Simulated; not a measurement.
This script drives the Python package of the program (0.2.0).

Contents of `ch4asfo2.xyz`:
```text
9

O     1.50930   -0.19790    1.41120
C     0.74310    0.10700    0.22430
F     1.52990   -0.13910   -0.88200
O    -0.30180   -0.72090    0.18080
As   -1.42160   -0.21030   -1.26360
H     2.21770    0.50460    1.41250
H     0.46120    1.18270    0.22900
H    -2.39290   -1.35860   -1.02000
H    -2.25640    0.78620   -0.30920
```

`bde.py`:
```python
import dft as az


def single_point(molecule, charge=0, unpaired=0):
    calc = (
        molecule.calculation()
        .basis(gaussian='def2-SVP')
        .functional('HF')
        .scf(lower_state_search='standard')
    )
    if charge:
        calc = calc.charge(charge)
    if unpaired:
        calc = calc.spin('collinear', total=unpaired)
    report = calc.run().report
    if report['published_state_doubts']:
        print('  doubts:', report['published_state_doubts'])
    return report['free_energy_ev']

def without(molecule, index):
    rest = az.Crystal.molecule()
    for i, site in enumerate(molecule.cartesian_sites):
        if i != index:
            rest = rest.atom(site.symbol, site.position_ang)
    return rest


def main() -> None:
    molecule = az.Crystal.molecule_from_extxyz('ch4asfo2.xyz')

    whole = single_point(molecule, 0)
    hydrogen = single_point(az.Crystal.molecule().atom('H', (0, 0, 0)), 0, 1)
    print(f'E(molecule) = {whole:.5f} eV, E(H) = {hydrogen:.5f} eV')
    for index in [5, 6, 8]:
        radical = single_point(without(molecule, index), 0, 1)
        print(f'H{index}: homolysis {96.485332 * (radical + hydrogen - whole):.1f} kJ/mol')


if __name__ == '__main__':
    main()
```

It is started by `python bde.py`. Estimate its wall time and peak memory on 1 thread of Arm Neoverse V2 (shared host).

It took about 26 s, with a peak of 0.44 GiB, for 5 runs of the engine.

```console
$ python bde.py
E(molecule) = -68654.96145 eV, E(H) = -13.58606 eV
H5: homolysis 338.6 kJ/mol
H6: homolysis 353.6 kJ/mol
H8: homolysis 214.1 kJ/mol
```

The settings weren't tested for convergence. The geometry is a force-field or estimated start, not a minimum of this method, and the basis set is short of its limit. All parts are taken at fixed geometry, without zero-point energy. Hartree-Fock leaves correlation out, so bond, atomisation and ionisation energies come out well too low.

(Lines on the test bed's own set-up are left out of the output.)
